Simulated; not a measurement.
# Ta3AlN4: what a guessed cell relaxes into, part 2 of 4

Where does this trial cell of Ta3AlN4 go when cell and atoms are let free?

DFT PBE, scalar-relativistic, plane waves, PAW.

## 4. A loose first relaxation

Contents of input.yaml:

```yaml
crystal:
  lattice:
    - [3.35730924, 0.0, 0.0]
    - [0.0, 3.35730924, 0.0]
    - [0.0, 0.0, 9.49590453]
  atoms:
    - { symbol: Ta, position: [0.0, 0.0, 0.0] }
    - { symbol: Ta, position: [0.5, 0.5, 0.25] }
    - { symbol: Ta, position: [0.5, 0.5, 0.75] }
    - { symbol: Al, position: [0.0, 0.0, 0.5] }
    - { symbol: "N", position: [0.0, 0.0, 0.75] }
    - { symbol: "N", position: [0.5, 0.5, 0.0] }
    - { symbol: "N", position: [0.0, 0.0, 0.25] }
    - { symbol: "N", position: [0.5, 0.5, 0.5] }
basis:
  ecutwfc: 420
kpoints:
  mp_grid: { grid: [6, 6, 2] }
hamiltonian:
  xc: pbe
scf:
  occupations: { method: gaussian, width: 0.1 }
  lower_state_search: "off"
output:
  forces: true
  stress: true
  eigenvalues: true
relax:
  adjacent_minimum: "off"
  f_tol: 0.04
  max_steps: 70
  cell: { stress_tol: 0.4 }
```

The run is started by

```
$ dft run input.yaml --threads 1 --pin off --max-ram 2560MiB --backend cpu --events-out ev --progress --plain --runs-dir out
```

The program printed:

```text
Warning: RAYON_NUM_THREADS=1 ignored (pool sized by the plan → 1); use --threads N
Engine: dft, x86_64-unknown-linux-gnu
Pseudopotentials: kind: paw
Pseudopotential: Ta, paw, valence charge 13, recommended cutoff 420 eV (normal), Ta.paw
Pseudopotential: Al, paw, valence charge 3, recommended cutoff 420 eV (normal), Al.paw
Pseudopotential: N, paw, valence charge 5, recommended cutoff 420 eV (normal), N.paw
Functional definition: PBE
  parameter kappa = 0.804
  parameter beta = 0.06672455060314922
  exchange = pbe_x(kappa = kappa, mu = beta*pi^2/3)
  correlation = pbe_c(beta = beta)
Crystal: 8 atoms, lattice volume = 107.033 Å³
Basis set: ecut = 420 eV, 2111 PW (Γ), exchange–correlation on 48×48×128 points (8 copies of the dense FFT grid, shifted against one another)
Bands: 39, of which v1, the nominal top of the filled ones, is band 31 counted from 1 (30 counted from 0)
Symmetry: 16 space group operations
Space group: P4/mmm (ITA 123), of the structure as read, at distance tolerance 4.7e-5 Å
k-points: 20 of 72
Non-local potential: Ta, projectors of the file, l = 0: 3, l = 1: 2, l = 2: 2, l = 3: 1
Non-local potential: Al, projectors of the file, l = 0: 2, l = 1: 2, l = 2: 1
Non-local potential: N, projectors of the file, l = 0: 2, l = 1: 2, l = 2: 1
PAW form: soft (Blöchl's): semilocal exchange-correlation on the pseudo side does not see the compensation charge
PAW one-centre angular grid: Ta, 590 points (default); XC on 64 Gauss nodes
PAW one-centre angular grid: Al, 110 points (default); XC on 64 Gauss nodes
PAW one-centre angular grid: N, 110 points (default); XC on 64 Gauss nodes
Initial density: superposition of atomic densities (neutral atoms: chi_scale 0, normalization atom), corrected by the library's trained network
Initial wavefunctions: pseudopotential atomic-orbital guess
Functional: x = pbe(κ = 0.804, μ = 0.2195149727645171), c = pbe(β = 0.06672455060314922)
SCF iter   1: F=—  HF=-31872.713453 eV  |F-HF|=—  |Δ(HF+E_count)|=         —  Δρ=4.80e-3  dr2=5.62e-2  ethr=1.77e-3  ⟨swp⟩=5.2  Hψ=3116  notcnv=0
preconditioner: auto → Kerker (q_TF=auto, 2.491 Å⁻¹)  [metal: Δε(μ)=0.030 eV  Ē_g=8.147 eV  σ=0.100 eV  W_gap=0.17  n_scr=26 (ndim 8)  ℏωp=22.1 eV  f_vac=0.000  D(μ)=5.59/eV (n_scr^D=56)]
SCF iter   2: F=—  HF=-31872.709987 eV  |F-HF|=—  |Δ(HF+E_count)|=   3.47e-3  Δρ=2.34e-3  dr2=1.75e-2  ethr=9.06e-5  ⟨swp⟩=1.1  Hψ=943  notcnv=0
SCF iter   3: F=—  HF=-31872.709308 eV  |F-HF|=—  |Δ(HF+E_count)|=   6.79e-4  Δρ=5.52e-4  dr2=2.12e-3  ethr=2.82e-5  ⟨swp⟩=1.5  Hψ=791  notcnv=0
SCF iter   4: F=—  HF=-31872.709113 eV  |F-HF|=—  |Δ(HF+E_count)|=   1.95e-4  Δρ=2.06e-4  dr2=1.96e-4  ethr=3.42e-6  ⟨swp⟩=1.8  Hψ=814  notcnv=0
SCF iter   5: F=—  HF=-31872.709094 eV  |F-HF|=—  |Δ(HF+E_count)|=   1.88e-5  Δρ=8.59e-5  dr2=8.21e-6  ethr=3.17e-7  ⟨swp⟩=2.0  Hψ=937  notcnv=0
SCF iter   6: F=—  HF=-31872.709090 eV  |F-HF|=—  |Δ(HF+E_count)|=   4.48e-6  Δρ=2.16e-5  dr2=4.98e-7  ethr=1.32e-8  ⟨swp⟩=2.0  Hψ=1189  notcnv=0
SCF iter   7: F=-31872.709090 eV  HF=-31872.709090 eV  |F-HF|=1.02e-8  |Δ(HF+E_count)|=   1.01e-7  Δρ=4.63e-6  dr2=2.71e-8  ethr=1.61e-10  ⟨swp⟩=8.6  Hψ=3132  notcnv=0
SCF 1 converged in 7 iterations: F = -31872.709090 eV  dr2 = 2.71e-8
relax step   1: F+E_penalty+E_count = -31872.70909003 eV  Δ(F+E_penalty+E_count) = +0.000e0 eV  max|allowed force component| = 8.868e-1 eV/Å  Δτ_max = 0.0000 Å  P = -41.639 GPa  Ω = 107.033 Å³  (7 SCF iters, dr2 threshold 1.00e-7 eV, accepted)
Crystal: 8 atoms, lattice volume = 92.589 Å³
Basis set: ecut = 420 eV, 1831 PW (Γ), exchange–correlation on 48×48×128 points (8 copies of the dense FFT grid, shifted against one another)
Initial density: handed on by an earlier stage of this run
Initial wavefunctions: those handed on with the density
SCF iter   1: F=—  HF=-31876.202430 eV  |F-HF|=—  |Δ(HF+E_count)|=         —  Δρ=2.41e-2  dr2=3.22e0  ethr=3.10e-3  ⟨swp⟩=10.4  Hψ=3535  notcnv=0
preconditioner: auto → Kerker (q_TF=auto, 2.552 Å⁻¹)  [metal: Δε(μ)=0.045 eV  Ē_g=9.257 eV  σ=0.100 eV  W_gap=0.25  n_scr=26 (ndim 8)  ℏωp=23.8 eV  f_vac=0.000  D(μ)=4.84/eV (n_scr^D=48)]
SCF iter   2: F=—  HF=-31876.026242 eV  |F-HF|=—  |Δ(HF+E_count)|=   1.76e-1  Δρ=1.17e-2  dr2=1.41e0  ethr=3.10e-3  ⟨swp⟩=1.1  Hψ=942  notcnv=0
SCF iter   3: F=—  HF=-31875.904801 eV  |F-HF|=—  |Δ(HF+E_count)|=   1.21e-1  Δρ=3.62e-3  dr2=6.46e-2  ethr=2.27e-3  ⟨swp⟩=2.1  Hψ=845  notcnv=0  defer=1
SCF iter   4: F=—  HF=-31875.896765 eV  |F-HF|=—  |Δ(HF+E_count)|=   8.04e-3  Δρ=1.17e-3  dr2=4.00e-3  ethr=1.04e-4  ⟨swp⟩=2.0  Hψ=1059  notcnv=0  defer=23
SCF iter   5: F=—  HF=-31875.896316 eV  |F-HF|=—  |Δ(HF+E_count)|=   4.49e-4  Δρ=4.65e-4  dr2=2.22e-4  ethr=6.46e-6  ⟨swp⟩=2.0  Hψ=947  notcnv=0  defer=23
SCF iter   6: F=—  HF=-31875.896285 eV  |F-HF|=—  |Δ(HF+E_count)|=   3.12e-5  Δρ=1.41e-4  dr2=3.17e-5  ethr=3.58e-7  ⟨swp⟩=2.0  Hψ=1136  notcnv=0  defer=25
SCF iter   7: F=—  HF=-31875.896278 eV  |F-HF|=—  |Δ(HF+E_count)|=   6.65e-6  Δρ=3.19e-5  dr2=9.12e-7  ethr=5.11e-8  ⟨swp⟩=2.0  Hψ=1064  notcnv=0  defer=25
SCF iter   8: F=-31875.896278 eV  HF=-31875.896278 eV  |F-HF|=4.63e-8  |Δ(HF+E_count)|=   2.15e-7  Δρ=8.77e-6  dr2=6.69e-8  ethr=1.29e-9  ⟨swp⟩=9.7  Hψ=3297  notcnv=0
SCF 2 converged in 8 iterations: F = -31875.896278 eV  dr2 = 6.69e-8
relax step   2: F+E_penalty+E_count = -31875.89627783 eV  Δ(F+E_penalty+E_count) = -3.187e0 eV  max|allowed force component| = 1.196e0 eV/Å  Δτ_max = 0.0318 Å  P = -23.277 GPa  Ω = 92.589 Å³  energy of the carried Pulay correction = +3.298e-2 eV  (8 SCF iters, dr2 threshold 8.00e-7 eV, accepted)
Crystal: 8 atoms, lattice volume = 79.853 Å³
Basis set: ecut = 420 eV, 1549 PW (Γ), exchange–correlation on 48×48×128 points (8 copies of the dense FFT grid, shifted against one another)
SCF iter   1: F=—  HF=-31877.418739 eV  |F-HF|=—  |Δ(HF+E_count)|=         —  Δρ=3.45e-2  dr2=4.71e0  ethr=3.10e-3  ⟨swp⟩=10.6  Hψ=3786  notcnv=0  defer=1
preconditioner: auto → Kerker (q_TF=auto, 2.616 Å⁻¹)  [metal: Δε(μ)=0.020 eV  Ē_g=10.330 eV  σ=0.100 eV  W_gap=0.11  n_scr=26 (ndim 8)  ℏωp=25.6 eV  f_vac=0.000  D(μ)=2.75/eV (n_scr^D=18)]
SCF iter   2: F=—  HF=-31877.134514 eV  |F-HF|=—  |Δ(HF+E_count)|=   2.84e-1  Δρ=1.77e-2  dr2=2.30e0  ethr=3.10e-3  ⟨swp⟩=1.9  Hψ=975  notcnv=0  defer=6
SCF iter   3: F=—  HF=-31876.912961 eV  |F-HF|=—  |Δ(HF+E_count)|=   2.22e-1  Δρ=5.84e-3  dr2=3.01e-1  ethr=3.10e-3  ⟨swp⟩=2.5  Hψ=919  notcnv=0  defer=7
SCF iter   4: F=—  HF=-31876.868454 eV  |F-HF|=—  |Δ(HF+E_count)|=   4.45e-2  Δρ=2.41e-3  dr2=1.69e-2  ethr=4.85e-4  ⟨swp⟩=2.8  Hψ=1124  notcnv=0  defer=29
SCF iter   5: F=—  HF=-31876.865301 eV  |F-HF|=—  |Δ(HF+E_count)|=   3.15e-3  Δρ=1.06e-3  dr2=1.54e-3  ethr=2.72e-5  ⟨swp⟩=2.0  Hψ=1006  notcnv=0  defer=29
SCF iter   6: F=—  HF=-31876.864941 eV  |F-HF|=—  |Δ(HF+E_count)|=   3.59e-4  Δρ=2.65e-4  dr2=1.20e-4  ethr=2.48e-6  ⟨swp⟩=2.0  Hψ=1116  notcnv=0  defer=29
SCF iter   7: F=—  HF=-31876.865202 eV  |F-HF|=—  |Δ(HF+E_count)|=   2.61e-4  Δρ=8.44e-5  dr2=6.60e-6  ethr=1.93e-7  ⟨swp⟩=2.0  Hψ=1063  notcnv=0  defer=31
SCF iter   8: F=-31876.865200 eV  HF=-31876.865201 eV  |F-HF|=4.12e-7  |Δ(HF+E_count)|=   1.45e-6  Δρ=2.53e-5  dr2=5.25e-7  ethr=1.29e-9  ⟨swp⟩=11.9  Hψ=3820  notcnv=0
the search or the solves at the SCF's close seem to have found levels that the self-consistency loop had missed (the run counts 2). By its estimate they hold under 1e-12 electrons; where the run keeps them, the occupations were computed again with them
SCF 3 converged in 8 iterations: F = -31876.865200 eV  dr2 = 5.25e-7
relax step   3: F+E_penalty+E_count = -31876.86520031 eV  Δ(F+E_penalty+E_count) = -9.689e-1 eV  max|allowed force component| = 7.960e-1 eV/Å  Δτ_max = 0.1365 Å  P = +14.063 GPa  Ω = 79.853 Å³  energy of the carried Pulay correction = +6.630e-2 eV  (8 SCF iters, dr2 threshold 8.00e-7 eV, accepted)
[... 14 lines left out ...]
relax step   4: F+E_penalty+E_count = -31877.04447661 eV  Δ(F+E_penalty+E_count) = -1.793e-1 eV  max|allowed force component| = 2.525e-1 eV/Å  Δτ_max = 0.0421 Å  P = -0.869 GPa  Ω = 83.372 Å³  energy of the carried Pulay correction = +5.665e-2 eV  (8 SCF iters, dr2 threshold 8.00e-7 eV, accepted)
[... 11 lines left out ...]
relax step   5: F+E_penalty+E_count = -31877.04928533 eV  Δ(F+E_penalty+E_count) = -4.809e-3 eV  max|allowed force component| = 2.015e-1 eV/Å  Δτ_max = 0.0289 Å  P = +0.434 GPa  Ω = 83.001 Å³  energy of the carried Pulay correction = +5.765e-2 eV  (7 SCF iters, dr2 threshold 8.00e-7 eV, accepted)
[... 11 lines left out ...]
relax step   6: F+E_penalty+E_count = -31877.05163789 eV  Δ(F+E_penalty+E_count) = -2.353e-3 eV  max|allowed force component| = 1.183e-2 eV/Å  Δτ_max = 0.0133 Å  P = -0.028 GPa  Ω = 83.130 Å³  energy of the carried Pulay correction = +5.730e-2 eV  (6 SCF iters, dr2 threshold 8.00e-7 eV, accepted)
[... 11 lines left out ...]
relax step   7: F+E_penalty+E_count = -31877.03189681 eV  Δ(F+E_penalty+E_count) = +1.974e-2 eV  max|allowed force component| = 1.279e-2 eV/Å  Δτ_max = 0.0000 Å  P = -0.451 GPa  Ω = 83.130 Å³  stress off target by 5.91e-1 GPa  SCF on the basis re-selected at this cell (its energy is not comparable with the rows above)  (6 SCF iters)
[... 10 lines left out ...]
relax step   8: F+E_penalty+E_count = -31877.03242873 eV  Δ(F+E_penalty+E_count) = -5.319e-4 eV  max|allowed force component| = 1.691e-3 eV/Å  Δτ_max = 0.0003 Å  P = -0.033 GPa  Ω = 83.016 Å³  energy of the carried Pulay correction = +3.441e-4 eV  (5 SCF iters, dr2 threshold 8.00e-7 eV, accepted)
iter 1 solved again at ethr=3.55e-8 eV; its pass at ethr=3.10e-3 eV (dr2=2.20e-5 eV) is discarded
SCF iter   1: F=—  HF=-31877.032462 eV  |F-HF|=—  |Δ(HF+E_count)|=         —  Δρ=1.65e-5  dr2=1.76e-7  ethr=3.55e-8  ⟨swp⟩=3.4  Hψ=5322  notcnv=0
preconditioner: auto → Kerker (q_TF=auto, 2.599 Å⁻¹)  [metal: Δε(μ)=0.066 eV  Ē_g=10.018 eV  σ=0.100 eV  W_gap=0.36  n_scr=26 (ndim 8)  ℏωp=25.1 eV  f_vac=0.000  D(μ)=3.34/eV (n_scr^D=26)]
SCF iter   2: F=—  HF=-31877.032063 eV  |F-HF|=—  |Δ(HF+E_count)|=   3.99e-4  Δρ=8.45e-6  dr2=5.42e-8  ethr=2.83e-10  ⟨swp⟩=2.9  Hψ=1479  notcnv=0
SCF iter   3: F=—  HF=-31877.032063 eV  |F-HF|=—  |Δ(HF+E_count)|=   5.88e-9  Δρ=4.84e-6  dr2=3.01e-8  ethr=8.74e-11  ⟨swp⟩=1.0  Hψ=780  notcnv=0
SCF iter   4: F=-31877.032063 eV  HF=-31877.032063 eV  |F-HF|=3.03e-9  |Δ(HF+E_count)|=   1.12e-9  Δρ=1.52e-6  dr2=3.89e-9  ethr=8.26e-12  ⟨swp⟩=4.2  Hψ=3054  notcnv=0
SCF 9 converged in 4 iterations: F = -31877.032063 eV  dr2 = 3.89e-9
relax step   9: F+E_penalty+E_count = -31877.03206276 eV  Δ(F+E_penalty+E_count) = +3.660e-4 eV  max|allowed force component| = 1.732e-3 eV/Å  Δτ_max = 0.0000 Å  P = -0.037 GPa  Ω = 83.016 Å³  stress off target by 8.81e-2 GPa  SCF on the basis re-selected at this cell (its energy is not comparable with the rows above)  (4 SCF iters)
basis re-selected at this cell: Δ(F+E_penalty+E_count) = +3.660e-4 eV, ΔP = -0.004 GPa vs the last step (what re-selecting the basis moved, of the pressure what is left beyond the Pulay correction that the steps carried, after the strain that the cell walked since its last selection, with what the two solves' SCF thresholds leave and, on support functions, any second-order correction that the steps lacked; it is no measure of the basis error at this ecutwfc). This SCF's stress stands 8.81e-2 GPa from its target on what of the cell is left free (relax.cell.stress_tol is 4.00e-1 GPa) and its largest allowed force component is 1.73e-3 eV/Å (relax.f_tol is 4.00e-2 eV/Å): within both
SCF converged after 4 iterations
Free energy (F): -31877.032063 eV
Harris-Foulkes:  -31877.032063 eV  (|F-HF|=3.03e-9)
Internal energy: -31877.015338 eV  (E = F + TS)
E sigma→0 (E₀):  -31877.023700 eV
Entropy (-TS):   -0.016725 eV (-2.091 meV/atom)
Fermi energy:    19.334262 eV
--- Per-component energies (eV) ---
  E_band       = -168.442221
  E_kinetic    = 1661.093365
  E_local      = -2806.106819  (includes V_loc(G=0)·N_el)
  E_nonlocal   = 233.645423
  E_hartree    = 1059.635812
  E_xc         = -941.995449
  E_vxc        = -955.757396  (∫ρ·V_xc dr)
  E_paw        = -26167.248802  (= ΣΔE_a)
  E_vpaw       = -420.586992  (= ΣTr[D̂ρ^β])
  E_aug_tail   = 0.000831  (compensation charges beyond the density's cutoff)
  E_ewald      = -4916.039699
  E_smearing   = -0.016725  (= −TS)
  E_closure    = 0.000000  (closes the sum)
  Σ components = -31877.032063   (vs F -31877.032063, Δ=0.00e0)
--- Forces (eV/Å), atoms counted from 1 ---
  atom   1  Ta     0.00000000     0.00000000     0.00000000
  atom   2  Ta     0.00000000     0.00000000     0.00099193
  atom   3  Ta     0.00000000     0.00000000    -0.00099193
  atom   4  Al     0.00000000     0.00000000     0.00000000
  atom   5  N      0.00000000     0.00000000     0.00173229
  atom   6  N      0.00000000     0.00000000     0.00000000
  atom   7  N      0.00000000     0.00000000    -0.00173229
  atom   8  N      0.00000000     0.00000000     0.00000000
  max |Σ_I F_I| component: 2.17e-19 eV/Å
--- Stress (GPa, compression-positive) ---
       -0.011360       0.000000       0.000000
        0.000000      -0.011360       0.000000
        0.000000       0.000000      -0.088050
  P = ⅓ Tr σ = -0.0369 GPa (-0.369 kbar)
--- Band table (eV; the first three rows and the last of 20) ---
  k-point 0: bands = ["-50.0429", "-50.0300", "-49.9367", "-16.9245", "-16.7019", "-16.5442", "-16.5442", "-16.4483", "-16.4483", "-16.3306", "-16.2871", "-16.2871", "0.5135", "1.5590", "1.5697", "3.0045", "11.2205", "11.8278", "11.9933", "14.1188", "14.1272", "14.1272", "14.7239", "14.7239", "15.0353", "15.0353", "15.3255", "16.0794", "16.2066", "16.2066", "16.6595", "17.8246", "17.8246", "19.7612", "19.7657", "20.5077", "20.5916", "21.4010", "21.4820"]
  k-point 1: bands = ["-50.0429", "-50.0300", "-49.9367", "-16.9298", "-16.6921", "-16.5439", "-16.5439", "-16.4487", "-16.4487", "-16.3352", "-16.2870", "-16.2870", "0.8855", "0.9246", "1.7401", "3.0887", "10.9683", "11.7989", "13.1719", "14.1398", "14.2373", "14.2373", "14.4076", "14.5714", "14.5714", "15.1519", "15.1519", "15.2544", "15.8973", "15.8973", "16.7310", "18.3752", "18.3752", "19.7668", "20.5757", "20.7828", "20.7828", "20.8302", "20.9300"]
  k-point 2: bands = ["-50.0347", "-50.0247", "-49.9342", "-16.9018", "-16.8037", "-16.6024", "-16.6010", "-16.5125", "-16.4325", "-16.3741", "-16.3045", "-16.2865", "0.9230", "1.9137", "1.9295", "3.1991", "11.0034", "11.2169", "11.7859", "12.6432", "13.3816", "13.4885", "13.4895", "13.9484", "14.0496", "14.7919", "15.4696", "15.6095", "16.1811", "16.9921", "17.9418", "18.0936", "18.2137", "19.7756", "20.8901", "21.4695", "21.8453", "21.9593", "22.2311"]
  k-point 19: bands = ["-49.9879", "-49.9879", "-49.9068", "-17.0080", "-17.0080", "-16.8429", "-16.8429", "-16.6175", "-16.6175", "-16.5949", "-16.5816", "-16.4970", "1.8525", "2.0882", "2.1895", "4.1294", "11.0887", "11.0887", "12.6490", "12.8091", "12.8091", "12.8102", "13.0017", "13.3492", "13.3492", "13.8252", "13.8252", "14.3311", "15.7380", "15.7380", "18.7237", "18.7237", "22.0066", "22.0805", "22.6815", "22.6815", "22.7654", "23.1365", "23.1423"]
--- Relaxed structure (7 steps of the walk, 7 accepted, 2 SCFs on fresh bases) ---
  F+E_penalty+E_count = -31877.03206276 eV   max|allowed force component| = 1.732e-3 eV/Å   (the final SCF, on the basis selected at the relaxed cell)
  cell:  # Å, volume = 83.0165 Å³
    - [3.082552047151745, 7.915684091774161e-34, 0.0]
    - [8.256143622603158e-34, 3.082552047151745, 0.0]
    - [0.0, 0.0, 8.736619711778411]
  atoms:
    - { symbol: Ta, position: [3.887142157577667e-35, -2.0867742081753643e-36, -4.5670306354080594e-20] }
    - { symbol: Ta, position: [0.5, 0.5, 0.24336805438801953] }
    - { symbol: Ta, position: [0.5, 0.5, 0.7566319456119803] }
    - { symbol: Al, position: [3.5062008256154526e-35, -2.9410911658847418e-37, 0.5] }
    - { symbol: N, position: [-1.331684064324527e-34, -3.1441665082910694e-35, 0.7273684316346497] }
    - { symbol: N, position: [0.5, 0.5, -4.5670306354080594e-20] }
    - { symbol: N, position: [-1.3630557034272973e-34, -3.1441665082910694e-35, 0.2726315683653502] }
    - { symbol: N, position: [0.5, 0.5, 0.5] }
```

It took 88 s on 1 thread of Intel Xeon at 2.50GHz (Skylake/Cascade Lake), shared host; peak memory 0.43 GiB.

The steps of the relaxation:

```csv
step,E - E(step 1) (eV/cell),largest force component (eV/Å),pressure (GPa),volume (Å³)
1,0.0000,0.8868,-41.64,107.03
2,-3.1872,1.1962,-23.28,92.59
3,-4.1561,0.7960,14.06,79.85
4,-4.3354,0.2525,-0.87,83.37
5,-4.3402,0.2015,0.43,83.00
6,-4.3425,0.0118,-0.03,83.13
7,-4.3228,0.0128,-0.45,83.13
8,-4.3233,0.0017,-0.03,83.02
9,-4.3230,0.0017,-0.04,83.02
```

Step 1 is the start. Steps 7, 9 each repeat the geometry before them on a plane-wave basis chosen anew, so the energy can jump there without any move.

|  | before | after | change |
| --- | --- | --- | --- |
| a (Å) | 3.357 | 3.083 | -8.2 % |
| b (Å) | 3.357 | 3.083 | -8.2 % |
| c (Å) | 9.496 | 8.737 | -8.0 % |
| volume (Å³/atom) | 13.38 | 10.38 | -22.4 % |
| shortest distance (Å) | 2.374 | 1.986 | -16.3 % |
| space group (0.01 Å) | P4/mmm | P4/mmm | same |

The run keeps the 16 symmetry operations of the start, so it could not have lowered the symmetry.

## 5. Spin check on a coarse mesh

Contents of input.yaml:

```yaml
crystal:
  lattice:
    - [3.0825520472, 0.0, 0.0]
    - [0.0, 3.0825520472, 0.0]
    - [0.0, 0.0, 8.7366197118]
  atoms:
    - { symbol: Ta, position: [0.0, 0.0, 0.0], spin: 1.0 }
    - { symbol: Ta, position: [0.5, 0.5, 0.2433680544], spin: 1.0 }
    - { symbol: Ta, position: [0.5, 0.5, 0.7566319456], spin: 1.0 }
    - { symbol: Al, position: [0.0, 0.0, 0.5] }
    - { symbol: "N", position: [0.0, 0.0, 0.7273684316] }
    - { symbol: "N", position: [0.5, 0.5, 0.0] }
    - { symbol: "N", position: [0.0, 0.0, 0.2726315684] }
    - { symbol: "N", position: [0.5, 0.5, 0.5] }
basis:
  ecutwfc: 420
kpoints:
  mp_grid: { grid: [6, 6, 2] }
hamiltonian:
  xc: pbe
scf:
  occupations: { method: gaussian, width: 0.1 }
  lower_state_search: "off"
output:
  forces: true
  stress: true
  eigenvalues: true
  populations: true
magnetization:
  spin_polarized: true
```

The run is started by

```
$ dft run input.yaml --threads 1 --pin off --max-ram 2560MiB --backend cpu --events-out ev --progress --plain --runs-dir out
```

The program printed (excerpt; [...] marks lines left out):

```text
[...]
SCF converged after 17 iterations
Magnetization: 0.0000 μB (31.0000 up, 31.0000 down)
Absolute magnetization: 0.0000 μB (∫|ρ↑−ρ↓|, with the PAW one-centre terms)
Spin contamination: 0.0000 ħ² per cell (⟨S²⟩ above its minimum at these occupations)
[...]
Free energy (F): -31877.032063 eV
[...]
E sigma→0 (E₀):  -31877.023700 eV
Entropy (-TS):   -0.016725 eV (-2.091 meV/atom)
Fermi energy:    19.334277 eV
[...]
  P = ⅓ Tr σ = -0.0369 GPa (-0.369 kbar)
--- Band table (eV; the first three rows and the last of 40) ---
[...]
--- Löwdin populations: 8 sites ---
  site symbol       q [e]    m [muB]
     0     Ta     12.2806     0.0000
     1     Ta     12.1140     0.0000
     2     Ta     12.1140     0.0000
     3     Al      2.0831     0.0000
     4      N      5.7585    -0.0000
     5      N      5.6732    -0.0000
     6      N      5.7585    -0.0000
     7      N      5.8921    -0.0000
  spilling = 0.005257 (of n_electrons = 62.000000)
```

Run time: 30 s. Hardware: 1 thread of Intel Xeon at 2.50GHz (Skylake/Cascade Lake), shared host; peak memory 0.45 GiB.

Per atom:

```
atom  Löwdin electrons
 Ta1             12.28
 Ta2             12.11
 Ta3             12.11
 Al4              2.08
  N5              5.76
  N6              5.67
  N7              5.76
  N8              5.89
```

The Löwdin counts miss 0.33 of the 62 electrons, which the atomic orbitals do not span, so they are no charges.

The same cell is solved with trial moments on Ta. The largest site moment that stays is 0.00 μB and the cell's total 0.00 μB. The workflow keeps spin only above 0.25 μB on a site, so the next run goes without spin.

(Part 2 of 4 ends here.)
